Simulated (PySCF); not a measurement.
# CH5NOSi: the cost of one run

Method: levels as typed in each script, gas phase, geometry from GFN2-xTB; program: PySCF 2.14.0.

## (1) Where the work starts

9 atoms, charge 0, spin multiplicity 1.

Bond lengths: C1–N2 1.246 Å, C1–H5 1.095 Å, C1–H6 1.088 Å, N2–Si3 1.741 Å, Si3–O4 1.622 Å, Si3–H7 1.460 Å, Si3–H8 1.460 Å, O4–H9 0.954 Å. Angles: N2–C1–H5 125.3°, N2–C1–H6 119.2°, H5–C1–H6 115.5°, C1–N2–Si3 131.5°, N2–Si3–O4 104.8°, N2–Si3–H7 111.2°, N2–Si3–H8 111.1°, O4–Si3–H7 108.4°, O4–Si3–H8 108.5°, H7–Si3–H8 112.5°, Si3–O4–H9 119.4°.

As a file:

```mol
CH5NOSi
  3D, bonds by distance, orders not assigned

  9  8  0  0  0  0  0  0  0  0999 V2000
    2.1148    0.1191   -0.0013 C   0  0
    0.9113    0.4436    0.0020 N   0  0
   -0.5423   -0.5147    0.0008 Si  0  0
   -1.7514    0.5671   -0.0020 O   0  0
    2.4933   -0.9083   -0.0076 H   0  0
    2.8744    0.8986    0.0015 H   0  0
   -0.6430   -1.3216   -1.2115 H   0  0
   -0.6427   -1.3182    1.2154 H   0  0
   -1.5469    1.4989    0.0015 H   0  0
  1  2  8  0
  2  3  8  0
  3  4  8  0
  1  5  8  0
  1  6  8  0
  3  7  8  0
  3  8  8  0
  4  9  8  0
M  END
```

## (2) Localised orbitals (wB97X/def2-svpd)

The input, input.py:

```python
import numpy as np
from pyscf import gto, scf, dft, lo
from pyscf.data.elements import chemcore

def solve(mol, dm0=None, hcore=None):
    mf = (dft.UKS if mol.spin else dft.RKS)(mol, xc='wb97x')
    mf.grids.level = 3
    mf = mf.density_fit(auxbasis='def2-universal-jkfit')
    mf.conv_tol, mf.max_cycle = 1e-8, 80
    if hcore is not None:
        mf.get_hcore = lambda *args: hcore
    mf.kernel(dm0)
    if not mf.converged:
        mf = mf.newton().run(mf.mo_coeff, mf.mo_occ, max_cycle=30)
    assert mf.converged, 'SCF not converged'
    return mf

mol = gto.M(atom='''
C      2.11480     0.11910    -0.00126
N      0.91133     0.44362     0.00196
Si    -0.54226    -0.51470     0.00077
O     -1.75145     0.56706    -0.00202
H      2.49327    -0.90828    -0.00760
H      2.87439     0.89860     0.00150
H     -0.64300    -1.32155    -1.21154
H     -0.64266    -1.31822     1.21539
H     -1.54685     1.49892     0.00154
''', basis='def2-svpd', charge=0, spin=0, verbose=4)
mf = solve(mol)
occ_all = mf.mo_coeff[:, mf.mo_occ > 0]
occ = occ_all[:, chemcore(mol):]
loc = lo.ibo.ibo(mol, occ, iaos=lo.iao.iao(mol, occ_all))
fock, s = mf.get_fock(), mf.get_ovlp()
ortho = lo.orth_ao(mol, 'meta_lowdin')
ortho = lo.vec_lowdin(lo.iao.iao(mol, occ_all), s)
labels = lo.iao.reference_mol(mol).ao_labels(fmt=None)
vir = lo.vvo.livvo(mol, occ_all, mf.mo_coeff[:, mf.mo_occ == 0])
both = np.hstack([loc, vir])
p = (ortho.T @ s @ both) ** 2
pop = np.array([p[[l[0] == a for l in labels]].sum(0) for a in range(mol.natm)])
spd = np.array([[p[[l[0] == a and l[2][-1] == k for l in labels]].sum(0) for k in 'spd'] for a in range(mol.natm)])
eps = np.einsum('pi,pq,qi->i', both, fock, both)
for i in np.argsort(eps):
    top = np.argsort(-pop[:, i])[:3]
    print('%3d %s %9.4f Eh ' % (i + 1, 'occ' if i < loc.shape[1] else 'vir', eps[i]), '  '.join('%s%d %.3f' % (mol.atom_symbol(a), a + 1, pop[a, i]) for a in top))
np.savez('result.npz', c=both, nocc=loc.shape[1], pop=pop, spd=spd, eps=eps, e=mf.e_tot)
```

On the command line:

```sh
OMP_NUM_THREADS=1 python input.py
```

Q: Estimate wall time and peak memory on 1 thread of Arm Neoverse V2, shared host.

About 15 s, with a peak of 0.56 GiB.
